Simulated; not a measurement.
# Sm2ZnTe3: a trial structure relaxed, part 3 of 3

Aim: relax a trial structure of Sm2ZnTe3 and see where it ends.

DFT PBE, scalar-relativistic, plane waves, PAW; 4f electrons in the core of a trivalent norm-conserving potential.

### Step 4. Relaxation on the finer mesh

The end of the coarse run is made exact in the group found at a tolerance of 0.06 Å and reduced to its primitive cell.

input.yaml reads:

```yaml
crystal:
  lattice:
    - [8.0943207496, 0.0, 0.0]
    - [-4.0471603748, 7.0098873956, 0.0]
    - [0.0, 0.0, 4.1062629912]
  atoms:
    - { symbol: Sm, position: [0.3333333333, 0.6666666667, 0.0] }
    - { symbol: Sm, position: [0.6666666667, 0.3333333333, 0.0] }
    - { symbol: Zn, position: [0.0, 0.0, 0.0] }
    - { symbol: Te, position: [0.5, 0.0, 0.5] }
    - { symbol: Te, position: [0.5, 0.5, 0.5] }
    - { symbol: Te, position: [0.0, 0.5, 0.5] }
basis:
  ecutwfc: 690
kpoints:
  mp_grid: { grid: [6, 6, 10] }
hamiltonian:
  xc: pbe
  pseudopotentials:
    kind: paw
    paw: { Sm: "pseudopotentials/pbe/nc/lanthanide_3plus/Sm.nc.paw" }
scf:
  occupations: { method: gaussian, width: 0.1 }
output:
  forces: true
  stress: true
  eigenvalues: true
  write_density: true
  write_potential: true
  elf: true
  volumetric_format: npy
relax:
  adjacent_minimum: "off"
  f_tol: 0.01
  max_steps: 80
  cell: { stress_tol: 0.05 }
```

Launch:

```
> dft run input.yaml --threads 1 --pin off --max-ram 2560MiB --backend cpu --events-out ev --progress --plain --runs-dir out
```

Standard output:

```text
Warning: RAYON_NUM_THREADS=1 ignored (pool sized by the plan → 1); use --threads N
Sm: read from a norm-conserving record beside PAW files; such a site has no one-centre terms, and under a hybrid no exact exchange with its core (scaled_semilocal), whatever hamiltonian.pseudopotentials.frozen_core_exchange says
Engine: dft, aarch64-unknown-linux-gnu
Pseudopotentials: kind: paw
Pseudopotential: Sm, nc, valence charge 11, recommended cutoff 680.284656 eV (normal), <dir>
Pseudopotential: Zn, paw, valence charge 12, recommended cutoff 420 eV (normal), Zn.paw
Pseudopotential: Te, paw, valence charge 16, recommended cutoff 420 eV (normal), Te.paw
Functional definition: PBE
  parameter kappa = 0.804
  parameter beta = 0.06672455060314922
  exchange = pbe_x(kappa = kappa, mu = beta*pi^2/3)
  correlation = pbe_c(beta = beta)
Crystal: 6 atoms, lattice volume = 232.990 Å³
Basis set: ecut = 690 eV, 9599 PW (Γ), exchange–correlation on 144×144×72 points (8 copies of the dense FFT grid, shifted against one another)
Bands: 50, of which v1, the nominal top of the filled ones, is band 41 counted from 1 (40 counted from 0)
Symmetry: 24 space group operations
Space group: P6/mmm (ITA 191), of the structure as read, at distance tolerance 6.2e-5 Å
k-points: 42 of 360
Non-local potential: Sm, projectors of the file, l = 0: 2, l = 1: 2, l = 2: 2, l = 3: 1
Non-local potential: Zn, projectors of the file, l = 0: 2, l = 1: 2, l = 2: 3, l = 3: 1
Non-local potential: Te, projectors of the file, l = 0: 2, l = 1: 2, l = 2: 2, l = 3: 2
PAW form: soft (Blöchl's): semilocal exchange-correlation on the pseudo side does not see the compensation charge
PAW one-centre angular grid: Zn, 590 points (default); XC on 64 Gauss nodes
PAW one-centre angular grid: Te, 590 points (default); XC on 64 Gauss nodes
Initial density: superposition of atomic densities (chi_scale 0.1, normalization cell, long waves kept (reshape's long-wave potential 0.00 eV rms))
Initial wavefunctions: pseudopotential atomic-orbital guess
Functional: x = pbe(κ = 0.804, μ = 0.2195149727645171), c = pbe(β = 0.06672455060314922)
SCF iter   1: F=—  HF=-26445.754816 eV  |F-HF|=—  |Δ(HF+E_count)|=         —  Δρ=2.63e-2  dr2=3.13e0  ethr=3.10e-3  ⟨swp⟩=6.6  Hψ=9058  notcnv=0
preconditioner: auto → LDOS  [metal: Δε(μ)=0.028 eV  Ē_g=6.558 eV  σ=0.100 eV  W_gap=0.16  n_scr=44 (ndim 8)  ℏωp=14.6 eV  f_vac=0.043  D(μ)=1.88/eV (n_scr^D=6)  β→1.0]
SCF iter   2: F=—  HF=-26445.398524 eV  |F-HF|=—  |Δ(HF+E_count)|=   3.56e-1  Δρ=1.81e-2  dr2=1.18e0  ethr=3.10e-3  ⟨swp⟩=3.9  Hψ=4687  notcnv=0  defer=118
preconditioner: auto → Resta (q_TF=auto, 2.292 Å⁻¹)  ε∞=5.3  [insulator: Δε(μ)=0.159 eV  Ē_g=7.036 eV  σ=0.100 eV  W_gap=0.73  n_scr=44 (ndim 8)  ℏωp=14.6 eV  f_vac=0.059  D(μ)=0.04/eV (n_scr^D=0)  ε∞_Penn≈5.3  β→0.5]
SCF iter   3: F=—  HF=-26444.932579 eV  |F-HF|=—  |Δ(HF+E_count)|=   4.66e-1  Δρ=4.83e-3  dr2=6.63e-2  ethr=1.44e-3  ⟨swp⟩=4.0  Hψ=4569  notcnv=0  defer=122
SCF iter   4: F=—  HF=-26444.925035 eV  |F-HF|=—  |Δ(HF+E_count)|=   7.54e-3  Δρ=2.78e-3  dr2=2.30e-2  ethr=8.08e-5  ⟨swp⟩=2.0  Hψ=3147  notcnv=0  defer=119
SCF iter   5: F=—  HF=-26444.927032 eV  |F-HF|=—  |Δ(HF+E_count)|=   2.00e-3  Δρ=7.23e-4  dr2=2.18e-3  ethr=2.80e-5  ⟨swp⟩=2.0  Hψ=2978  notcnv=0  defer=119
SCF iter   6: F=—  HF=-26444.928146 eV  |F-HF|=—  |Δ(HF+E_count)|=   1.11e-3  Δρ=3.03e-4  dr2=3.07e-4  ethr=2.66e-6  ⟨swp⟩=2.0  Hψ=2568  notcnv=0  defer=119
SCF iter   7: F=—  HF=-26444.928489 eV  |F-HF|=—  |Δ(HF+E_count)|=   3.44e-4  Δρ=7.72e-5  dr2=2.95e-5  ethr=3.75e-7  ⟨swp⟩=2.0  Hψ=2962  notcnv=0  defer=119
SCF iter   8: F=—  HF=-26444.928608 eV  |F-HF|=—  |Δ(HF+E_count)|=   1.19e-4  Δρ=1.51e-5  dr2=1.14e-6  ethr=3.59e-8  ⟨swp⟩=2.0  Hψ=2832  notcnv=0  defer=119
SCF iter   9: F=—  HF=-26444.928609 eV  |F-HF|=—  |Δ(HF+E_count)|=   9.86e-7  Δρ=4.25e-6  dr2=1.20e-7  ethr=1.40e-9  ⟨swp⟩=2.0  Hψ=2995  notcnv=0  defer=119
SCF iter  10: F=-26444.928609 eV  HF=-26444.928609 eV  |F-HF|=7.83e-9  |Δ(HF+E_count)|=   9.52e-8  Δρ=1.75e-6  dr2=1.02e-8  ethr=1.22e-10  ⟨swp⟩=17.7  Hψ=17463  notcnv=0
SCF 1 converged in 10 iterations: F = -26444.928609 eV  dr2 = 1.02e-8
relax step   1: F+E_penalty+E_count = -26444.92860907 eV  Δ(F+E_penalty+E_count) = +0.000e0 eV  max|allowed force component| = 4.626e-18 eV/Å  Δτ_max = 0.0000 Å  P = +0.022 GPa  Ω = 232.990 Å³  (10 SCF iters, dr2 threshold 1.00e-7 eV, accepted)
Crystal: 6 atoms, lattice volume = 233.157 Å³
Basis set: ecut = 690 eV, 9623 PW (Γ), exchange–correlation on 144×144×72 points (8 copies of the dense FFT grid, shifted against one another)
Initial density: handed on by an earlier stage of this run
Initial wavefunctions: those handed on with the density
iter 1 solved again at ethr=1.91e-7 eV; its pass at ethr=3.10e-3 eV (dr2=1.57e-4 eV) is discarded
SCF iter   1: F=—  HF=-26444.929366 eV  |F-HF|=—  |Δ(HF+E_count)|=         —  Δρ=1.61e-4  dr2=6.15e-5  ethr=1.91e-7  ⟨swp⟩=4.0  Hψ=11022  notcnv=0
preconditioner: auto → Kerker (q_TF=auto, 2.292 Å⁻¹)  [metal: Δε(μ)=0.100 eV  Ē_g=6.962 eV  σ=0.100 eV  W_gap=0.46  n_scr=44 (ndim 8)  ℏωp=14.6 eV  f_vac=0.075  D(μ)=0.42/eV (n_scr^D=0)]
SCF iter   2: F=—  HF=-26444.929471 eV  |F-HF|=—  |Δ(HF+E_count)|=   1.05e-4  Δρ=1.01e-4  dr2=2.97e-5  ethr=7.50e-8  ⟨swp⟩=1.4  Hψ=2123  notcnv=0
SCF iter   3: F=—  HF=-26444.929473 eV  |F-HF|=—  |Δ(HF+E_count)|=   2.33e-6  Δρ=4.74e-5  dr2=8.44e-6  ethr=3.62e-8  ⟨swp⟩=2.0  Hψ=2854  notcnv=0
SCF iter   4: F=—  HF=-26444.929471 eV  |F-HF|=—  |Δ(HF+E_count)|=   2.36e-6  Δρ=1.85e-5  dr2=4.16e-6  ethr=1.03e-8  ⟨swp⟩=2.0  Hψ=2685  notcnv=0
SCF iter   5: F=—  HF=-26444.929470 eV  |F-HF|=—  |Δ(HF+E_count)|=   8.40e-7  Δρ=1.02e-5  dr2=5.48e-7  ethr=5.07e-9  ⟨swp⟩=2.0  Hψ=2762  notcnv=0
SCF iter   6: F=—  HF=-26444.929470 eV  |F-HF|=—  |Δ(HF+E_count)|=   1.00e-7  Δρ=4.32e-6  dr2=1.60e-7  ethr=6.68e-10  ⟨swp⟩=2.0  Hψ=2861  notcnv=0
SCF iter   7: F=-26444.929470 eV  HF=-26444.929470 eV  |F-HF|=7.28e-10  |Δ(HF+E_count)|=   1.27e-9  Δρ=1.54e-6  dr2=1.89e-8  ethr=9.06e-11  ⟨swp⟩=11.3  Hψ=14925  notcnv=0
SCF 2 converged in 7 iterations: F = -26444.929470 eV  dr2 = 1.89e-8
relax step   2: F+E_penalty+E_count = -26444.92947005 eV  Δ(F+E_penalty+E_count) = -8.610e-4 eV  max|allowed force component| = 3.469e-18 eV/Å  Δτ_max = 0.0000 Å  P = +0.070 GPa  Ω = 233.157 Å³  energy of the carried Pulay correction = -1.309e-6 eV  (7 SCF iters, dr2 threshold 7.43e-8 eV, accepted)
Crystal: 6 atoms, lattice volume = 233.559 Å³
iter 1 solved again at ethr=8.16e-8 eV; its pass at ethr=3.10e-3 eV (dr2=6.69e-5 eV) is discarded
SCF iter   1: F=—  HF=-26444.929476 eV  |F-HF|=—  |Δ(HF+E_count)|=         —  Δρ=8.51e-5  dr2=6.27e-5  ethr=8.16e-8  ⟨swp⟩=2.6  Hψ=9281  notcnv=0
preconditioner: auto → Kerker (q_TF=auto, 2.292 Å⁻¹)  [metal: Δε(μ)=0.099 eV  Ē_g=6.956 eV  σ=0.100 eV  W_gap=0.45  n_scr=44 (ndim 8)  ℏωp=14.6 eV  f_vac=0.075  D(μ)=0.40/eV (n_scr^D=0)]
SCF iter   2: F=—  HF=-26444.929468 eV  |F-HF|=—  |Δ(HF+E_count)|=   7.17e-6  Δρ=4.84e-5  dr2=2.60e-5  ethr=7.64e-8  ⟨swp⟩=1.9  Hψ=2156  notcnv=0
SCF iter   3: F=—  HF=-26444.929459 eV  |F-HF|=—  |Δ(HF+E_count)|=   8.90e-6  Δρ=1.64e-5  dr2=4.98e-6  ethr=3.16e-8  ⟨swp⟩=2.0  Hψ=2899  notcnv=0
SCF iter   4: F=—  HF=-26444.929565 eV  |F-HF|=—  |Δ(HF+E_count)|=   1.06e-4  Δρ=1.08e-5  dr2=1.72e-6  ethr=6.07e-9  ⟨swp⟩=2.0  Hψ=2846  notcnv=0
SCF iter   5: F=—  HF=-26444.929565 eV  |F-HF|=—  |Δ(HF+E_count)|=   3.35e-7  Δρ=1.36e-5  dr2=4.21e-7  ethr=2.10e-9  ⟨swp⟩=2.0  Hψ=2848  notcnv=0
SCF iter   6: F=—  HF=-26444.929565 eV  |F-HF|=—  |Δ(HF+E_count)|=   1.78e-7  Δρ=6.02e-6  dr2=1.43e-7  ethr=5.13e-10  ⟨swp⟩=2.0  Hψ=2729  notcnv=0
SCF iter   7: F=-26444.929565 eV  HF=-26444.929565 eV  |F-HF|=5.52e-9  |Δ(HF+E_count)|=   2.99e-8  Δρ=1.86e-6  dr2=1.91e-8  ethr=2.43e-11  ⟨swp⟩=8.0  Hψ=14419  notcnv=0
SCF 3 converged in 7 iterations: F = -26444.929565 eV  dr2 = 1.91e-8
relax step   3: F+E_penalty+E_count = -26444.92956485 eV  Δ(F+E_penalty+E_count) = -9.480e-5 eV  max|allowed force component| = 1.850e-17 eV/Å  Δτ_max = 0.0000 Å  P = +0.008 GPa  Ω = 233.559 Å³  energy of the carried Pulay correction = -3.779e-6 eV  (7 SCF iters, dr2 threshold 1.99e-8 eV, accepted)
Initial wavefunctions: pseudopotential atomic-orbital guess (no wavefunctions were taken with the density)
iter 1 solved again at ethr=1.77e-7 eV; its pass at ethr=3.10e-3 eV (dr2=1.45e-4 eV) is discarded
SCF iter   1: F=—  HF=-26444.929406 eV  |F-HF|=—  |Δ(HF+E_count)|=         —  Δρ=1.99e-5  dr2=3.09e-8  ethr=1.77e-7  ⟨swp⟩=4.0  Hψ=14847  notcnv=0
eigensolver tolerance schedule: the retry pair's looser diagonalisation over-reported the residual by 4682.01 of it (diagonalisation noise at 0.36 of the residual, at the tolerance the schedule requests for it); recorded, not acted on — ethr = c·dr2/N_el stays at c = 1.0e-1
preconditioner: auto → Kerker (q_TF=auto, 2.292 Å⁻¹)  [metal: Δε(μ)=0.100 eV  Ē_g=6.953 eV  σ=0.100 eV  W_gap=0.46  n_scr=44 (ndim 8)  ℏωp=14.6 eV  f_vac=0.075  D(μ)=0.41/eV (n_scr^D=0)]
SCF iter   2: F=—  HF=-26444.929556 eV  |F-HF|=—  |Δ(HF+E_count)|=   1.50e-4  Δρ=1.01e-5  dr2=1.63e-8  ethr=3.77e-11  ⟨swp⟩=3.6  Hψ=5494  notcnv=0
SCF iter   3: F=—  HF=-26444.929569 eV  |F-HF|=—  |Δ(HF+E_count)|=   1.27e-5  Δρ=2.86e-6  dr2=7.74e-9  ethr=1.99e-11  ⟨swp⟩=2.0  Hψ=2708  notcnv=0
SCF iter   4: F=—  HF=-26444.929569 eV  |F-HF|=—  |Δ(HF+E_count)|=   7.73e-7  Δρ=1.33e-6  dr2=2.81e-9  ethr=9.43e-12  ⟨swp⟩=2.0  Hψ=2771  notcnv=0
SCF iter   5: F=—  HF=-26444.929570 eV  |F-HF|=—  |Δ(HF+E_count)|=   1.28e-7  Δρ=7.95e-7  dr2=1.68e-9  ethr=3.43e-12  ⟨swp⟩=2.0  Hψ=2773  notcnv=0
SCF iter   6: F=—  HF=-26444.929570 eV  |F-HF|=—  |Δ(HF+E_count)|=   5.18e-8  Δρ=1.62e-7  dr2=3.83e-10  ethr=2.04e-12  ⟨swp⟩=2.0  Hψ=2748  notcnv=0
SCF iter   7: F=—  HF=-26444.929570 eV  |F-HF|=—  |Δ(HF+E_count)|=  8.00e-10  Δρ=9.28e-8  dr2=8.28e-11  ethr=1.00e-12  ⟨swp⟩=2.0  Hψ=2627  notcnv=0
SCF iter   8: F=-26444.929570 eV  HF=-26444.929570 eV  |F-HF|=2.18e-11  |Δ(HF+E_count)|=  5.09e-11  Δρ=5.49e-8  dr2=1.03e-11  ethr=1.00e-12  ⟨swp⟩=8.0  Hψ=10406  notcnv=0
SCF 4 converged in 8 iterations: F = -26444.929570 eV  dr2 = 1.03e-11
relax step   4: F+E_penalty+E_count = -26444.92956967 eV  Δ(F+E_penalty+E_count) = -4.820e-6 eV  max|allowed force component| = 1.850e-17 eV/Å  Δτ_max = 0.0000 Å  P = +0.008 GPa  Ω = 233.559 Å³  stress off target by 8.79e-3 GPa  SCF on the basis re-selected at this cell (its energy is not comparable with the rows above)  (8 SCF iters)
basis re-selected at this cell: Δ(F+E_penalty+E_count) = -4.820e-6 eV, ΔP = +0.000 GPa vs the last step (what re-selecting the basis moved, of the pressure what is left beyond the Pulay correction that the steps carried, after the strain that the cell walked since its last selection, with what the two solves' SCF thresholds leave and, on support functions, any second-order correction that the steps lacked; it is no measure of the basis error at this ecutwfc). This SCF's stress stands 8.79e-3 GPa from its target on what of the cell is left free (relax.cell.stress_tol is 5.00e-2 GPa) and its largest allowed force component is 1.85e-17 eV/Å (relax.f_tol is 1.00e-2 eV/Å): within both
SCF converged after 8 iterations
Free energy (F): -26444.929570 eV
Harris-Foulkes:  -26444.929570 eV  (|F-HF|=2.18e-11)
Internal energy: -26444.927522 eV  (E = F + TS)
E sigma→0 (E₀):  -26444.928546 eV
Entropy (-TS):   -0.002048 eV (-0.341 meV/atom)
Fermi energy:    6.420688 eV
--- Per-component energies (eV) ---
  E_band       = -1144.365251
  E_kinetic    = 1187.024774
  E_local      = -8179.846892  (includes V_loc(G=0)·N_el)
  E_nonlocal   = -250.001461
  E_hartree    = 4186.207606
  E_xc         = -1051.526207
  E_vxc        = -735.168808  (∫ρ·V_xc dr)
  E_paw        = -15815.914050  (= ΣΔE_a)
  E_vpaw       = -1538.788249  (= ΣTr[D̂ρ^β])
  E_aug_tail   = 0.000159  (compensation charges beyond the density's cutoff)
  E_ewald      = -6520.871451
  E_smearing   = -0.002048  (= −TS)
  E_closure    = 0.000000  (closes the sum)
  Σ components = -26444.929570   (vs F -26444.929570, Δ=0.00e0)
--- Forces (eV/Å), atoms counted from 1 ---
  atom   1  Sm     0.00000000    -0.00000000     0.00000000
  atom   2  Sm    -0.00000000     0.00000000     0.00000000
  atom   3  Zn     0.00000000     0.00000000     0.00000000
  atom   4  Te     0.00000000     0.00000000     0.00000000
  atom   5  Te    -0.00000000    -0.00000000     0.00000000
  atom   6  Te     0.00000000     0.00000000     0.00000000
  max |Σ_I F_I| component: 2.31e-18 eV/Å
--- Stress (GPa, compression-positive) ---
        0.007865      -0.000000       0.000000
       -0.000000       0.007865       0.000000
        0.000000       0.000000       0.008786
  P = ⅓ Tr σ = 0.0082 GPa (0.082 kbar)
--- Band table (eV; the first three rows and the last of 42) ---
  k-point 0: bands = ["-35.4169", "-35.4144", "-29.7663", "-29.7642", "-29.7642", "-29.7465", "-29.7438", "-29.7438", "-29.6977", "-29.6977", "-29.6945", "-29.6893", "-29.6893", "-29.6890", "-29.6840", "-29.6840", "-29.6831", "-14.8578", "-14.8578", "-14.8086", "-14.8086", "-14.7064", "-14.6834", "-4.8226", "-3.9337", "-3.9337", "0.7602", "0.7783", "0.7783", "0.7989", "0.7989", "1.5025", "3.6782", "3.6782", "4.3137", "4.6261", "4.6261", "5.1955", "5.1955", "5.6870", "5.9803", "6.1302", "7.8688", "7.8688", "8.2125", "8.2125", "8.3489", "9.9034", "10.3212", "10.3212"]
  k-point 1: bands = ["-35.4161", "-35.4140", "-29.7659", "-29.7644", "-29.7644", "-29.7464", "-29.7436", "-29.7436", "-29.6977", "-29.6977", "-29.6945", "-29.6894", "-29.6894", "-29.6890", "-29.6839", "-29.6839", "-29.6832", "-14.8542", "-14.8542", "-14.8054", "-14.8054", "-14.7262", "-14.7023", "-4.7510", "-3.9309", "-3.9309", "0.7651", "0.7785", "0.7785", "0.7966", "0.7966", "1.6425", "3.6749", "3.6749", "4.3043", "4.4352", "4.4352", "5.0783", "5.0783", "5.1630", "6.0227", "6.4847", "8.0629", "8.0629", "8.4230", "8.4864", "8.4864", "10.0402", "10.0402", "10.4022"]
  k-point 2: bands = ["-35.4142", "-35.4127", "-29.7649", "-29.7648", "-29.7648", "-29.7459", "-29.7430", "-29.7430", "-29.6977", "-29.6977", "-29.6945", "-29.6896", "-29.6896", "-29.6892", "-29.6835", "-29.6835", "-29.6833", "-14.8447", "-14.8447", "-14.7970", "-14.7970", "-14.7774", "-14.7513", "-4.5553", "-3.9238", "-3.9238", "0.7777", "0.7788", "0.7788", "0.7907", "0.7907", "2.0339", "3.6016", "3.6016", "3.8419", "4.0225", "4.0225", "4.8614", "4.9601", "4.9601", "6.1390", "7.0909", "8.4862", "8.4862", "8.6197", "9.0871", "9.0871", "9.3525", "9.3525", "9.8681"]
  k-point 41: bands = ["-35.4093", "-35.4093", "-29.7659", "-29.7640", "-29.7640", "-29.7432", "-29.7432", "-29.7416", "-29.6977", "-29.6960", "-29.6960", "-29.6900", "-29.6898", "-29.6898", "-29.6830", "-29.6830", "-29.6825", "-14.8919", "-14.8919", "-14.8213", "-14.7974", "-14.7974", "-14.7732", "-3.9362", "-3.9362", "-3.9139", "0.7781", "0.7781", "0.7793", "0.7793", "0.8101", "2.6636", "2.6636", "3.2235", "3.3784", "3.3784", "3.6388", "4.5611", "5.2023", "5.6529", "5.6529", "7.9114", "7.9114", "8.5647", "8.6666", "9.0172", "9.8772", "9.8772", "10.0817", "10.0817"]
--- Relaxed structure (3 steps of the walk, 3 accepted, 1 SCFs on fresh bases) ---
  F+E_penalty+E_count = -26444.92956967 eV   max|allowed force component| = 1.850e-17 eV/Å   (the final SCF, on the basis selected at the relaxed cell)
  cell:  # Å, volume = 233.5588 Å³
    - [8.11829135936411, 0.0, 0.0]
    - [-4.059145679682055, 7.030646552533023, 0.0]
    - [0.0, 0.0, 4.092006610131894]
  atoms:
    - { symbol: Sm, position: [0.3333333333333333, 0.6666666666666667, 0.0] }
    - { symbol: Sm, position: [0.6666666666666667, 0.3333333333333333, 0.0] }
    - { symbol: Zn, position: [3.641019268760079e-36, 5.175313928578763e-36, 0.0] }
    - { symbol: Te, position: [0.5, 3.887447789669763e-36, 0.49999999999999994] }
    - { symbol: Te, position: [0.5, 0.49999999999999994, 0.49999999999999994] }
    - { symbol: Te, position: [-2.7755575615628914e-17, 0.49999999999999994, 0.49999999999999994] }
```

Wall time 5.1 min (1 thread of Arm Neoverse V1, shared host); peak memory 1.1 GiB.

Relaxation path:

| step | E - E(step 1) (eV/cell) | largest force component (eV/Å) | pressure (GPa) | volume (Å³) |
| --- | --- | --- | --- | --- |
| 1 | 0.0000 | 0.0000 | 0.02 | 232.99 |
| 2 | -0.0009 | 0.0000 | 0.07 | 233.16 |
| 3 | -0.0010 | 0.0000 | 0.01 | 233.56 |
| 4 | -0.0010 | 0.0000 | 0.01 | 233.56 |

Step 1 is the start. Step 4 repeats the geometry before it on a plane-wave basis chosen anew for that cell, so its energy need not be comparable with the rows above.

|  | before | after | change |
| --- | --- | --- | --- |
| a (Å) | 8.094 | 8.118 | +0.3 % |
| b (Å) | 8.094 | 8.118 | +0.3 % |
| c (Å) | 4.106 | 4.092 | -0.3 % |
| volume (Å³/atom) | 38.83 | 38.93 | +0.2 % |
| shortest distance (Å) | 3.110 | 3.111 | 0.0 % |
| space group (0.01 Å) | P6/mmm | P6/mmm | same |

Forces and stress were held to the start's 24 operations: a distortion of lower symmetry was not tested.

Density in a lattice plane of the grid's cell (edges 8.12 and 8.12 Å, at 0.000 of the third edge), which holds Sm and Zn.

Values in e/Å³, 12 rows by 12 columns:
```
 1.55  0.18  0.03  0.02  0.04  0.08  0.08  0.04  0.02  0.03  0.16  1.36
 0.10  0.03  0.01  0.03  0.13  0.30  0.13  0.03  0.01  0.03  0.09  0.16
 0.02  0.02  0.03  0.32  2.04  2.16  0.30  0.03  0.02  0.02  0.03  0.03
 0.03  0.04  0.13  2.04  0.28  2.15  0.14  0.04  0.03  0.02  0.01  0.02
 0.06  0.08  0.30  2.16  2.15  0.30  0.08  0.06  0.04  0.03  0.03  0.04
 0.08  0.08  0.13  0.30  0.14  0.08  0.08  0.08  0.14  0.30  0.13  0.08
 0.06  0.04  0.03  0.03  0.04  0.06  0.08  0.30  2.15  2.16  0.30  0.08
 0.03  0.02  0.01  0.02  0.03  0.04  0.14  2.15  0.28  2.04  0.13  0.04
 0.02  0.03  0.03  0.02  0.02  0.03  0.30  2.16  2.04  0.32  0.03  0.02
 0.10  0.16  0.09  0.03  0.01  0.03  0.13  0.30  0.13  0.03  0.01  0.03
 1.55  1.36  0.16  0.03  0.02  0.04  0.08  0.08  0.04  0.02  0.03  0.18
45.84  1.55  0.10  0.02  0.03  0.06  0.08  0.06  0.03  0.02  0.10  1.55
```
Columns run along the first of these edges and rows up along the second, over one cell in 12 and 12 even steps from the bottom left corner. Atoms in the plane (fractional): Sm at (0.33, 0.67), Sm at (0.67, 0.33), Zn at (0.00, 0.00).

ELF in the same plane.

Ten even steps from '0' (0.00) to '9' (0.87):
```
012331000111111000143210
233410000000000000243221
343100000111000000243333
310000025776200000134444
000000499999400000012221
000004982399300000000000
010017920595001100000000
111028978951011100000001
111027998301111100000001
111013431011111013431011
110000000111110389972011
110000000111015987982011
000000000110059502971001
000000000000399328940000
012221000000499999400000
344443100000267752000001
333334200000011100000134
212234200000000000001433
001234100011111100013321
101342000111111100024310
```
Columns run along the first of these edges and rows up along the second, over one cell in 24 and 20 even steps from the bottom left corner. Atoms in the plane (fractional): Sm at (0.33, 0.67), Sm at (0.67, 0.33), Zn at (0.00, 0.00).

Both are smooth fields of the valence electrons: close to the nuclei they are not physical.

Maxima of ELF outside the ion cores: 0.75 beside Te, off the lines to its neighbours, 1.4 Å from Te; 0.69 on the Te–Sm line, 1.3 Å from Te.

### Step 5. Outcome

This closing draws on all 3 parts. Changes of volume or cell count from the first structure of part 1.

```
                              quantity                                                                       value
symmetry at the end (tolerance 0.05 Å)                                                space group P6/mmm (No. 191)
                     conventional cell  a = 8.118 Å, b = 8.118 Å, c = 4.092 Å, α = 90.00°, β = 90.00°, γ = 120.00°
                                volume                                                               38.93 Å³/atom
              energy over the elements                                                               -0.93 eV/atom
                       gap on the mesh                                                                none (metal)
```

**Reading.** The space group P6/mmm (No. 191) is kept, and the volume per atom grows by 47.9 % from the first guess. It lies below the elements, which doesn't yet make it stable: competing phases were not computed in this session. No finished test with a distortion of lower symmetry is shown, so the end may be a saddle point. The runs treat Sm, Te without spin-orbit coupling. The lanthanide's 4f electrons sit in the core of its potential, so it is trivalent by construction and shows no f bands or moments.

